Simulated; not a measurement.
# Nd2Hf2F: what a guessed cell relaxes into, part 2 of 4

Aim: relax a trial structure of Nd2Hf2F and see where it ends.

DFT PBE, scalar-relativistic, plane waves, PAW; 4f electrons in the core of a trivalent norm-conserving potential. The steps go on from the part before.

## 3. A loose first relaxation

input.yaml, as its differences from that of step 2:

```diff
@@ -27 +27,6 @@
   eigenvalues: true
+relax:
+  adjacent_minimum: "off"
+  f_tol: 0.04
+  max_steps: 70
+  cell: { stress_tol: 0.4 }
```

Launch:

```
$ dft run input.yaml --threads 1 --pin off --max-ram 2560MiB --backend cpu --events-out ev --progress --plain --runs-dir out
```

What it wrote:

```text
Warning: RAYON_NUM_THREADS=1 ignored (pool sized by the plan → 1); use --threads N
Nd: read from a norm-conserving record beside PAW files; such a site has no one-centre terms, and under a hybrid no exact exchange with its core (scaled_semilocal), whatever hamiltonian.pseudopotentials.frozen_core_exchange says
Engine: dft, x86_64-unknown-linux-gnu
Pseudopotentials: kind: paw
Pseudopotential: Nd, nc, valence charge 11, recommended cutoff 653.07327 eV (normal), <dir>
Pseudopotential: Hf, paw, valence charge 26, recommended cutoff 420 eV (normal), Hf.paw
Pseudopotential: F, paw, valence charge 7, recommended cutoff 420 eV (normal), F.paw
Functional definition: PBE
  parameter kappa = 0.804
  parameter beta = 0.06672455060314922
  exchange = pbe_x(kappa = kappa, mu = beta*pi^2/3)
  correlation = pbe_c(beta = beta)
Crystal: 5 atoms, lattice volume = 118.060 Å³
Basis set: ecut = 660 eV, 4557 PW (Γ), exchange–correlation on 80×80×108 points (8 copies of the dense FFT grid, shifted against one another)
Bands: 49, of which v1, the nominal top of the filled ones, is band 41 counted from 1 (40 counted from 0)
Symmetry: 16 space group operations
Space group: P4/mmm (ITA 123), of the structure as read, at distance tolerance 4.9e-5 Å
k-points: 18 of 64
Non-local potential: Nd, projectors of the file, l = 0: 2, l = 1: 2, l = 2: 2, l = 3: 1
Non-local potential: Hf, projectors of the file, l = 0: 3, l = 1: 2, l = 2: 2, l = 3: 3
Non-local potential: F, projectors of the file, l = 0: 2, l = 1: 2, l = 2: 1
PAW form: soft (Blöchl's): semilocal exchange-correlation on the pseudo side does not see the compensation charge
PAW one-centre angular grid: Hf, 590 points (default); XC on 64 Gauss nodes
PAW one-centre angular grid: F, 110 points (default); XC on 64 Gauss nodes
Initial density: superposition of atomic densities (chi_scale 0.1, normalization cell, long waves kept (reshape's long-wave potential 0.34 eV rms))
Initial wavefunctions: pseudopotential atomic-orbital guess
Functional: x = pbe(κ = 0.804, μ = 0.2195149727645171), c = pbe(β = 0.06672455060314922)
SCF iter   1: F=—  HF=-34415.170395 eV  |F-HF|=—  |Δ(HF+E_count)|=         —  Δρ=4.60e-1  dr2=5.00e2  ethr=3.10e-3  ⟨swp⟩=6.4  Hψ=3208  notcnv=0
preconditioner: auto → Kerker (q_TF=auto, 2.562 Å⁻¹)  [metal: Δε(μ)=0.016 eV  Ē_g=14.061 eV  σ=0.100 eV  W_gap=0.09  n_scr=36 (ndim 8)  ℏωp=26.7 eV  f_vac=0.000  D(μ)=3.74/eV (n_scr^D=28)]
SCF iter   2: F=—  HF=-34334.249190 eV  |F-HF|=—  |Δ(HF+E_count)|=    8.09e1  Δρ=2.15e-1  dr2=4.07e1  ethr=3.10e-3  ⟨swp⟩=8.0  Hψ=5412  notcnv=0  defer=39
SCF iter   3: F=—  HF=-34326.478904 eV  |F-HF|=—  |Δ(HF+E_count)|=    7.77e0  Δρ=5.27e-2  dr2=1.64e1  ethr=3.10e-3  ⟨swp⟩=4.7  Hψ=2552  notcnv=0  defer=44
SCF iter   4: F=—  HF=-34323.859200 eV  |F-HF|=—  |Δ(HF+E_count)|=    2.62e0  Δρ=3.12e-2  dr2=4.73e0  ethr=3.10e-3  ⟨swp⟩=4.2  Hψ=1802  notcnv=0  defer=43
SCF iter   5: F=—  HF=-34322.861630 eV  |F-HF|=—  |Δ(HF+E_count)|=   9.98e-1  Δρ=1.69e-2  dr2=1.48e0  ethr=3.10e-3  ⟨swp⟩=3.5  Hψ=1744  notcnv=0  defer=45
SCF iter   6: F=—  HF=-34322.657238 eV  |F-HF|=—  |Δ(HF+E_count)|=   2.04e-1  Δρ=8.21e-3  dr2=1.19e-1  ethr=1.82e-3  ⟨swp⟩=3.6  Hψ=1451  notcnv=0  defer=45
SCF iter   7: F=—  HF=-34322.592103 eV  |F-HF|=—  |Δ(HF+E_count)|=   6.51e-2  Δρ=7.06e-3  dr2=4.82e-2  ethr=1.47e-4  ⟨swp⟩=3.6  Hψ=2000  notcnv=0  defer=39
SCF iter   8: F=—  HF=-34322.593784 eV  |F-HF|=—  |Δ(HF+E_count)|=   1.68e-3  Δρ=3.74e-3  dr2=1.17e-2  ethr=5.95e-5  ⟨swp⟩=2.2  Hψ=1493  notcnv=0  defer=39
SCF iter   9: F=—  HF=-34322.590798 eV  |F-HF|=—  |Δ(HF+E_count)|=   2.99e-3  Δρ=4.94e-4  dr2=3.98e-4  ethr=1.45e-5  ⟨swp⟩=2.0  Hψ=1392  notcnv=0  defer=39
SCF iter  10: F=—  HF=-34322.590822 eV  |F-HF|=—  |Δ(HF+E_count)|=   2.36e-5  Δρ=1.83e-4  dr2=5.30e-5  ethr=4.92e-7  ⟨swp⟩=2.1  Hψ=1023  notcnv=0  defer=39
SCF iter  11: F=—  HF=-34322.590844 eV  |F-HF|=—  |Δ(HF+E_count)|=   2.26e-5  Δρ=4.23e-5  dr2=4.77e-6  ethr=6.55e-8  ⟨swp⟩=2.1  Hψ=1041  notcnv=0  defer=39
SCF iter  12: F=—  HF=-34322.590845 eV  |F-HF|=—  |Δ(HF+E_count)|=   5.25e-7  Δρ=1.29e-5  dr2=3.85e-7  ethr=5.89e-9  ⟨swp⟩=2.1  Hψ=1317  notcnv=0  defer=39
SCF iter  13: F=-34322.590845 eV  HF=-34322.590845 eV  |F-HF|=1.15e-9  |Δ(HF+E_count)|=   3.02e-8  Δρ=3.48e-6  dr2=1.51e-8  ethr=1.23e-10  ⟨swp⟩=16.0  Hψ=4913  notcnv=0
the search or the solves at the SCF's close seem to have found levels that the self-consistency loop had missed (the run counts 1). By its estimate they hold under 1e-12 electrons; where the run keeps them, the occupations were computed again with them
SCF 1 converged in 13 iterations: F = -34322.590845 eV  dr2 = 1.51e-8
relax step   1: F+E_penalty+E_count = -34322.59084476 eV  Δ(F+E_penalty+E_count) = +0.000e0 eV  max|allowed force component| = 4.608e0 eV/Å  Δτ_max = 0.0000 Å  P = +16.738 GPa  Ω = 118.060 Å³  (13 SCF iters, dr2 threshold 1.00e-7 eV, accepted)
Crystal: 5 atoms, lattice volume = 126.125 Å³
Basis set: ecut = 660 eV, 4879 PW (Γ), exchange–correlation on 80×80×108 points (8 copies of the dense FFT grid, shifted against one another)
Initial density: handed on by an earlier stage of this run
Initial wavefunctions: those handed on with the density
SCF iter   1: F=—  HF=-34326.039448 eV  |F-HF|=—  |Δ(HF+E_count)|=         —  Δρ=4.17e-2  dr2=9.00e0  ethr=3.10e-3  ⟨swp⟩=8.9  Hψ=3814  notcnv=0
preconditioner: auto → Kerker (q_TF=auto, 2.534 Å⁻¹)  [metal: Δε(μ)=0.066 eV  Ē_g=12.108 eV  σ=0.100 eV  W_gap=0.35  n_scr=36 (ndim 8)  ℏωp=25.8 eV  f_vac=0.007  D(μ)=3.52/eV (n_scr^D=28)]
SCF iter   2: F=—  HF=-34325.030546 eV  |F-HF|=—  |Δ(HF+E_count)|=    1.01e0  Δρ=1.94e-2  dr2=1.82e0  ethr=3.10e-3  ⟨swp⟩=2.9  Hψ=1419  notcnv=0  defer=37
SCF iter   3: F=—  HF=-34324.750136 eV  |F-HF|=—  |Δ(HF+E_count)|=   2.80e-1  Δρ=1.25e-2  dr2=5.55e-1  ethr=2.25e-3  ⟨swp⟩=2.6  Hψ=1332  notcnv=0  defer=33
SCF iter   4: F=—  HF=-34324.650529 eV  |F-HF|=—  |Δ(HF+E_count)|=   9.96e-2  Δρ=4.86e-3  dr2=9.69e-2  ethr=6.85e-4  ⟨swp⟩=2.3  Hψ=1239  notcnv=0  defer=33
SCF iter   5: F=—  HF=-34324.625067 eV  |F-HF|=—  |Δ(HF+E_count)|=   2.55e-2  Δρ=2.01e-3  dr2=9.30e-3  ethr=1.20e-4  ⟨swp⟩=2.1  Hψ=1507  notcnv=0  defer=32
SCF iter   6: F=—  HF=-34324.623165 eV  |F-HF|=—  |Δ(HF+E_count)|=   1.90e-3  Δρ=1.15e-3  dr2=2.85e-3  ethr=1.15e-5  ⟨swp⟩=2.0  Hψ=1388  notcnv=0  defer=32
SCF iter   7: F=—  HF=-34324.622855 eV  |F-HF|=—  |Δ(HF+E_count)|=   3.10e-4  Δρ=4.94e-4  dr2=8.58e-4  ethr=3.52e-6  ⟨swp⟩=2.0  Hψ=1553  notcnv=0  defer=32
SCF iter   8: F=—  HF=-34324.622833 eV  |F-HF|=—  |Δ(HF+E_count)|=   2.28e-5  Δρ=9.95e-5  dr2=2.48e-5  ethr=1.06e-6  ⟨swp⟩=2.0  Hψ=1392  notcnv=0  defer=32
SCF iter   9: F=—  HF=-34324.622874 eV  |F-HF|=—  |Δ(HF+E_count)|=   4.16e-5  Δρ=3.02e-5  dr2=1.60e-6  ethr=3.06e-8  ⟨swp⟩=2.0  Hψ=1576  notcnv=0  defer=32
SCF iter  10: F=-34324.622874 eV  HF=-34324.622874 eV  |F-HF|=8.07e-8  |Δ(HF+E_count)|=   6.46e-7  Δρ=9.47e-6  dr2=2.47e-7  ethr=6.17e-10  ⟨swp⟩=12.4  Hψ=4517  notcnv=0
SCF 2 converged in 10 iterations: F = -34324.622874 eV  dr2 = 2.47e-7
relax step   2: F+E_penalty+E_count = -34324.62287351 eV  Δ(F+E_penalty+E_count) = -2.032e0 eV  max|allowed force component| = 1.577e-1 eV/Å  Δτ_max = 0.1950 Å  P = +8.329 GPa  Ω = 126.125 Å³  energy of the carried Pulay correction = -1.670e-4 eV  (10 SCF iters, dr2 threshold 5.00e-7 eV, accepted)
Crystal: 5 atoms, lattice volume = 130.043 Å³
Basis set: ecut = 660 eV, 5007 PW (Γ), exchange–correlation on 80×80×108 points (8 copies of the dense FFT grid, shifted against one another)
iter 1 solved again at ethr=3.23e-4 eV; its pass at ethr=3.10e-3 eV (dr2=2.61e-1 eV) is discarded
SCF iter   1: F=—  HF=-34325.569128 eV  |F-HF|=—  |Δ(HF+E_count)|=         —  Δρ=1.04e-2  dr2=2.62e-1  ethr=3.23e-4  ⟨swp⟩=1.8  Hψ=4814  notcnv=0
preconditioner: auto → Kerker (q_TF=auto, 2.521 Å⁻¹)  [metal: Δε(μ)=0.022 eV  Ē_g=12.105 eV  σ=0.100 eV  W_gap=0.13  n_scr=36 (ndim 8)  ℏωp=25.4 eV  f_vac=0.002  D(μ)=3.99/eV (n_scr^D=28)]
SCF iter   2: F=—  HF=-34325.526640 eV  |F-HF|=—  |Δ(HF+E_count)|=   4.25e-2  Δρ=5.68e-3  dr2=6.82e-2  ethr=3.23e-4  ⟨swp⟩=2.0  Hψ=1542  notcnv=0
SCF iter   3: F=—  HF=-34325.513780 eV  |F-HF|=—  |Δ(HF+E_count)|=   1.29e-2  Δρ=2.81e-3  dr2=3.95e-2  ethr=8.42e-5  ⟨swp⟩=2.0  Hψ=1515  notcnv=0  defer=1
SCF iter   4: F=—  HF=-34325.502563 eV  |F-HF|=—  |Δ(HF+E_count)|=   1.12e-2  Δρ=9.64e-4  dr2=1.90e-3  ethr=4.88e-5  ⟨swp⟩=2.0  Hψ=987  notcnv=0  defer=1
SCF iter   5: F=—  HF=-34325.502680 eV  |F-HF|=—  |Δ(HF+E_count)|=   1.17e-4  Δρ=4.09e-4  dr2=4.86e-4  ethr=2.34e-6  ⟨swp⟩=2.0  Hψ=1394  notcnv=0  defer=2
SCF iter   6: F=—  HF=-34325.502379 eV  |F-HF|=—  |Δ(HF+E_count)|=   3.01e-4  Δρ=2.71e-4  dr2=1.41e-4  ethr=6.00e-7  ⟨swp⟩=2.0  Hψ=1578  notcnv=0  defer=2
SCF iter   7: F=—  HF=-34325.502353 eV  |F-HF|=—  |Δ(HF+E_count)|=   2.60e-5  Δρ=1.18e-4  dr2=1.69e-5  ethr=1.75e-7  ⟨swp⟩=2.0  Hψ=1014  notcnv=0  defer=2
SCF iter   8: F=—  HF=-34325.502354 eV  |F-HF|=—  |Δ(HF+E_count)|=   3.93e-7  Δρ=2.34e-5  dr2=1.07e-6  ethr=2.08e-8  ⟨swp⟩=2.0  Hψ=1388  notcnv=0  defer=2
SCF iter   9: F=-34325.502354 eV  HF=-34325.502354 eV  |F-HF|=5.70e-9  |Δ(HF+E_count)|=   9.10e-8  Δρ=5.14e-6  dr2=4.76e-8  ethr=6.17e-10  ⟨swp⟩=11.0  Hψ=4180  notcnv=0
SCF 3 converged in 9 iterations: F = -34325.502354 eV  dr2 = 4.76e-8
relax step   3: F+E_penalty+E_count = -34325.50235369 eV  Δ(F+E_penalty+E_count) = -8.795e-1 eV  max|allowed force component| = 1.018e-1 eV/Å  Δτ_max = 0.0281 Å  P = +4.920 GPa  Ω = 130.043 Å³  energy of the carried Pulay correction = -2.442e-4 eV  (9 SCF iters, dr2 threshold 5.00e-7 eV, accepted)
[... from here on, the SCF cycles and remarks between the steps are left out ...]
relax step   4: F+E_penalty+E_count = -34326.25734335 eV  Δ(F+E_penalty+E_count) = -7.550e-1 eV  max|allowed force component| = 2.364e-1 eV/Å  Δτ_max = 0.0133 Å  P = +3.134 GPa  Ω = 132.259 Å³  energy of the carried Pulay correction = -2.869e-4 eV  (9 SCF iters, dr2 threshold 5.00e-7 eV, accepted)
relax step   5: F+E_penalty+E_count = -34326.98958485 eV  Δ(F+E_penalty+E_count) = -7.322e-1 eV  max|allowed force component| = 1.328e-1 eV/Å  Δτ_max = 0.0344 Å  P = +2.132 GPa  Ω = 132.593 Å³  energy of the carried Pulay correction = -2.932e-4 eV  (9 SCF iters, dr2 threshold 5.00e-7 eV, accepted)
relax step   6: F+E_penalty+E_count = -34327.66495756 eV  Δ(F+E_penalty+E_count) = -6.754e-1 eV  max|allowed force component| = 1.040e-1 eV/Å  Δτ_max = 0.0092 Å  P = +1.604 GPa  Ω = 132.316 Å³  energy of the carried Pulay correction = -2.880e-4 eV  (10 SCF iters, dr2 threshold 5.00e-7 eV, accepted)
relax step   7: F+E_penalty+E_count = -34328.26028540 eV  Δ(F+E_penalty+E_count) = -5.953e-1 eV  max|allowed force component| = 1.596e-2 eV/Å  Δτ_max = 0.0058 Å  P = +1.686 GPa  Ω = 131.080 Å³  energy of the carried Pulay correction = -2.643e-4 eV  (10 SCF iters, dr2 threshold 5.00e-7 eV, accepted)
relax step   8: F+E_penalty+E_count = -34328.69247823 eV  Δ(F+E_penalty+E_count) = -4.322e-1 eV  max|allowed force component| = 8.391e-2 eV/Å  Δτ_max = 0.0068 Å  P = +1.550 GPa  Ω = 130.149 Å³  energy of the carried Pulay correction = -2.463e-4 eV  (9 SCF iters, dr2 threshold 5.00e-7 eV, accepted)
relax step   9: F+E_penalty+E_count = -34328.92932735 eV  Δ(F+E_penalty+E_count) = -2.368e-1 eV  max|allowed force component| = 9.060e-2 eV/Å  Δτ_max = 0.0067 Å  P = +0.823 GPa  Ω = 130.236 Å³  energy of the carried Pulay correction = -2.480e-4 eV  (9 SCF iters, dr2 threshold 5.00e-7 eV, accepted)
relax step  10: F+E_penalty+E_count = -34328.97722014 eV  Δ(F+E_penalty+E_count) = -4.789e-2 eV  max|allowed force component| = 2.007e-2 eV/Å  Δτ_max = 0.0201 Å  P = +0.189 GPa  Ω = 131.192 Å³  energy of the carried Pulay correction = -2.664e-4 eV  (9 SCF iters, dr2 threshold 5.00e-7 eV, accepted)
relax step  11: F+E_penalty+E_count = -34329.23581852 eV  Δ(F+E_penalty+E_count) = -2.586e-1 eV  max|allowed force component| = 1.596e-2 eV/Å  Δτ_max = 0.0000 Å  P = +1.824 GPa  Ω = 131.192 Å³  stress off target by 4.61e0 GPa  SCF on the basis re-selected at this cell (its energy is not comparable with the rows above)  (9 SCF iters)
relax step  12: F+E_penalty+E_count = -34329.30147364 eV  Δ(F+E_penalty+E_count) = -6.566e-2 eV  max|allowed force component| = 3.927e-2 eV/Å  Δτ_max = 0.0147 Å  P = +0.334 GPa  Ω = 135.378 Å³  energy of the carried Pulay correction = -9.762e-5 eV  (10 SCF iters, dr2 threshold 5.00e-7 eV, accepted)
relax step  13: F+E_penalty+E_count = -34329.30584035 eV  Δ(F+E_penalty+E_count) = -4.367e-3 eV  max|allowed force component| = 1.358e-1 eV/Å  Δτ_max = 0.0333 Å  P = -0.084 GPa  Ω = 138.064 Å³  energy of the carried Pulay correction = -1.915e-4 eV  (8 SCF iters, dr2 threshold 5.00e-7 eV, accepted)
relax step  14: F+E_penalty+E_count = -34329.31101173 eV  Δ(F+E_penalty+E_count) = -5.171e-3 eV  max|allowed force component| = 2.829e-3 eV/Å  Δτ_max = 0.0198 Å  P = +0.002 GPa  Ω = 136.853 Å³  energy of the carried Pulay correction = -1.444e-4 eV  (8 SCF iters, dr2 threshold 5.00e-7 eV, accepted)
Basis set: ecut = 660 eV, 5241 PW (Γ), exchange–correlation on 72×72×150 points (8 copies of the dense FFT grid, shifted against one another)
iter 1 solved again at ethr=5.72e-8 eV; its pass at ethr=3.10e-3 eV (dr2=4.64e-5 eV) is discarded
SCF iter   1: F=—  HF=-34329.311163 eV  |F-HF|=—  |Δ(HF+E_count)|=         —  Δρ=3.26e-5  dr2=4.05e-7  ethr=5.72e-8  ⟨swp⟩=4.1  Hψ=5583  notcnv=0
preconditioner: auto → Kerker (q_TF=auto, 2.500 Å⁻¹)  [metal: Δε(μ)=0.026 eV  Ē_g=12.093 eV  σ=0.100 eV  W_gap=0.15  n_scr=38 (ndim 8)  ℏωp=24.8 eV  f_vac=0.009  D(μ)=8.50/eV (n_scr^D=84)]
SCF iter   2: F=—  HF=-34329.311118 eV  |F-HF|=—  |Δ(HF+E_count)|=   4.57e-5  Δρ=1.70e-5  dr2=2.15e-7  ethr=5.00e-10  ⟨swp⟩=2.0  Hψ=1500  notcnv=0
SCF iter   3: F=—  HF=-34329.311122 eV  |F-HF|=—  |Δ(HF+E_count)|=   4.80e-6  Δρ=4.42e-6  dr2=5.59e-8  ethr=2.66e-10  ⟨swp⟩=2.0  Hψ=1307  notcnv=0
SCF iter   4: F=—  HF=-34329.311122 eV  |F-HF|=—  |Δ(HF+E_count)|=   4.54e-7  Δρ=5.08e-6  dr2=2.36e-8  ethr=6.90e-11  ⟨swp⟩=2.0  Hψ=1306  notcnv=0
SCF iter   5: F=-34329.311122 eV  HF=-34329.311122 eV  |F-HF|=5.87e-8  |Δ(HF+E_count)|=   3.85e-7  Δρ=2.34e-6  dr2=2.71e-9  ethr=3.95e-12  ⟨swp⟩=4.4  Hψ=3811  notcnv=0
SCF 15 converged in 5 iterations: F = -34329.311122 eV  dr2 = 2.71e-9
relax step  15: F+E_penalty+E_count = -34329.31112233 eV  Δ(F+E_penalty+E_count) = -1.106e-4 eV  max|allowed force component| = 3.381e-3 eV/Å  Δτ_max = 0.0000 Å  P = +0.000 GPa  Ω = 136.853 Å³  stress off target by 5.42e-2 GPa  SCF on the basis re-selected at this cell (its energy is not comparable with the rows above)  (5 SCF iters)
basis re-selected at this cell: Δ(F+E_penalty+E_count) = -1.106e-4 eV, ΔP = -0.002 GPa vs the last step (what re-selecting the basis moved, of the pressure what is left beyond the Pulay correction that the steps carried, after the strain that the cell walked since its last selection, with what the two solves' SCF thresholds leave and, on support functions, any second-order correction that the steps lacked; it is no measure of the basis error at this ecutwfc). The dense FFT grid was sized anew with the basis: this SCF ran on 36×36×75 points, the steps before it on 36×36×72, so part of this shift can come from that change (see relax.cell in the input reference). This SCF's stress stands 5.42e-2 GPa from its target on what of the cell is left free (relax.cell.stress_tol is 4.00e-1 GPa) and its largest allowed force component is 3.38e-3 eV/Å (relax.f_tol is 4.00e-2 eV/Å): within both
SCF converged after 5 iterations
Free energy (F): -34329.311122 eV
Harris-Foulkes:  -34329.311122 eV  (|F-HF|=5.87e-8)
Internal energy: -34329.268612 eV  (E = F + TS)
E sigma→0 (E₀):  -34329.289867 eV
Entropy (-TS):   -0.042510 eV (-8.502 meV/atom)
Fermi energy:    12.112141 eV
--- Per-component energies (eV) ---
  E_band       = -432.271860
  E_kinetic    = 1541.613060
  E_local      = -20364.158344  (includes V_loc(G=0)·N_el)
  E_nonlocal   = -2309.530424
  E_hartree    = 9461.556508
  E_xc         = -1189.572081
  E_vxc        = -994.914960  (∫ρ·V_xc dr)
  E_paw        = -14058.304775  (= ΣΔE_a)
  E_vpaw       = 2771.606488  (= ΣTr[D̂ρ^β])
  E_aug_tail   = 0.000296  (compensation charges beyond the density's cutoff)
  E_ewald      = -7410.872853
  E_smearing   = -0.042510  (= −TS)
  E_closure    = -0.000000  (closes the sum)
  Σ components = -34329.311122   (vs F -34329.311122, Δ=0.00e0)
--- Forces (eV/Å), atoms counted from 1 ---
  atom   1  Nd    -0.00000000     0.00000000    -0.00338102
  atom   2  Nd    -0.00000000     0.00000000     0.00338102
  atom   3  Hf     0.00000000    -0.00000000     0.00000000
  atom   4  Hf     0.00000000     0.00000000     0.00000000
  atom   5  F     -0.00000000    -0.00000000     0.00000000
  max |Σ_I F_I| component: 4.34e-19 eV/Å
--- Stress (GPa, compression-positive) ---
        0.027392       0.000000       0.000000
        0.000000       0.027392       0.000000
        0.000000       0.000000      -0.054188
  P = ⅓ Tr σ = 0.0002 GPa (0.002 kbar)
--- Band table (eV; the first three rows and the last of 18) ---
  k-point 0: bands = ["-49.4247", "-49.2116", "-26.4359", "-26.4079", "-18.6817", "-18.6817", "-18.1638", "-17.8241", "-17.4793", "-17.4793", "-11.1233", "-7.7335", "-7.3718", "-7.3718", "-7.3582", "-7.3400", "-7.3400", "0.6267", "0.6267", "0.6286", "0.6366", "0.6580", "0.6580", "0.6661", "0.6993", "0.6997", "0.6997", "0.7325", "0.7348", "0.7348", "0.7427", "6.5679", "7.0332", "7.2721", "7.2721", "8.8967", "10.1245", "10.6344", "10.9202", "11.2087", "11.7140", "11.7140", "12.0909", "12.7050", "13.6338", "13.8853", "14.0125", "14.0125", "15.7811"]
  k-point 1: bands = ["-49.4247", "-49.2116", "-26.4366", "-26.4072", "-18.6817", "-18.6817", "-18.1639", "-17.8241", "-17.4793", "-17.4793", "-11.1232", "-7.7143", "-7.3791", "-7.3743", "-7.3743", "-7.3374", "-7.3374", "0.6267", "0.6267", "0.6286", "0.6366", "0.6580", "0.6580", "0.6659", "0.6993", "0.6997", "0.6997", "0.7325", "0.7348", "0.7348", "0.7427", "6.5581", "7.1134", "7.2712", "7.2712", "8.9442", "10.0330", "10.6346", "10.8144", "11.2975", "11.6605", "11.6605", "11.9424", "12.2812", "13.8845", "14.2622", "14.2951", "14.2951", "15.7069"]
  k-point 2: bands = ["-49.4247", "-49.2116", "-26.4373", "-26.4065", "-18.6817", "-18.6817", "-18.1640", "-17.8241", "-17.4793", "-17.4793", "-11.1232", "-7.6923", "-7.4028", "-7.3766", "-7.3766", "-7.3351", "-7.3351", "0.6267", "0.6267", "0.6286", "0.6366", "0.6580", "0.6580", "0.6658", "0.6993", "0.6997", "0.6997", "0.7325", "0.7348", "0.7348", "0.7427", "6.5491", "7.2001", "7.2703", "7.2703", "8.9941", "9.9165", "10.6348", "10.7408", "11.4537", "11.6120", "11.6120", "11.7302", "11.9862", "14.2133", "14.3979", "14.7282", "14.7282", "15.5768"]
  k-point 17: bands = ["-49.3166", "-49.3166", "-26.4015", "-26.3737", "-18.9008", "-18.8644", "-17.9884", "-17.9884", "-17.3762", "-17.3211", "-11.0860", "-7.6802", "-7.6278", "-7.6278", "-7.5954", "-7.5954", "-7.3144", "0.5748", "0.5777", "0.6359", "0.6419", "0.6419", "0.6656", "0.6894", "0.6894", "0.7018", "0.7301", "0.7301", "0.7308", "0.7559", "0.7604", "6.8581", "6.8581", "7.1817", "9.8919", "9.8919", "9.9422", "10.0295", "11.9655", "12.3790", "12.3790", "12.7151", "12.7151", "12.8255", "13.5778", "14.2004", "15.3623", "15.5920", "15.5920"]
--- Relaxed structure (13 steps of the walk, 13 accepted, 2 SCFs on fresh bases) ---
  F+E_penalty+E_count = -34329.31112233 eV   max|allowed force component| = 3.381e-3 eV/Å   (the final SCF, on the basis selected at the relaxed cell)
  cell:  # Å, volume = 136.8530 Å³
    - [3.920435354765532, -4.349543753736205e-34, 0.0]
    - [-4.349543753736205e-34, 3.920435354765532, 0.0]
    - [0.0, 0.0, 8.90401331833183]
  atoms:
    - { symbol: Nd, position: [0.49999999999999994, 0.49999999999999994, 0.20047253136724777] }
    - { symbol: Nd, position: [0.49999999999999994, 0.49999999999999994, 0.7995274686327521] }
    - { symbol: Hf, position: [1.3517187887208725e-36, 0.49999999999999994, 0.49999999999999994] }
    - { symbol: Hf, position: [0.49999999999999994, -9.311368987295424e-36, 0.49999999999999994] }
    - { symbol: F, position: [-4.622368975621156e-35, 1.807950405008136e-36, -2.885733821536274e-20] }
```

Wall time 5.5 min (1 thread of Intel Xeon at 2.70GHz, shared host); peak memory 0.58 GiB.

Relaxation path:

```
step  E - E(step 1) (eV/cell)  largest force component (eV/Å)  pressure (GPa)  volume (Å³)
   1                   0.0000                          4.6080           16.74       118.06
   2                  -2.0320                          0.1577            8.33       126.12
   3                  -2.9115                          0.1018            4.92       130.04
   4                  -3.6665                          0.2364            3.13       132.26
   5                  -4.3987                          0.1328            2.13       132.59
   6                  -5.0741                          0.1040            1.60       132.32
   7                  -5.6694                          0.0160            1.69       131.08
   8                  -6.1016                          0.0839            1.55       130.15
   9                  -6.3385                          0.0906            0.82       130.24
  10                  -6.3864                          0.0201            0.19       131.19
  11                  -6.6450                          0.0160            1.82       131.19
  12                  -6.7106                          0.0393            0.33       135.38
  13                  -6.7150                          0.1358           -0.08       138.06
  14                  -6.7202                          0.0028            0.00       136.85
  15                  -6.7203                          0.0034            0.00       136.85
```

Step 1 is the start. Steps 11, 15 each repeat the geometry before them on a plane-wave basis chosen anew, so the energy can jump there without any move.

|  | before | after | change |
| --- | --- | --- | --- |
| a (Å) | 4.432 | 3.920 | -11.5 % |
| b (Å) | 4.432 | 3.920 | -11.5 % |
| c (Å) | 6.011 | 8.904 | +48.1 % |
| volume (Å³/atom) | 23.61 | 27.37 | +15.9 % |
| shortest distance (Å) | 2.712 | 2.772 | +2.2 % |
| space group (0.01 Å) | P4/mmm | P4/mmm | same |


Forces and stress were held to the start's 16 operations: a distortion of lower symmetry was not tested.

(Continued in part 3 of 4.)
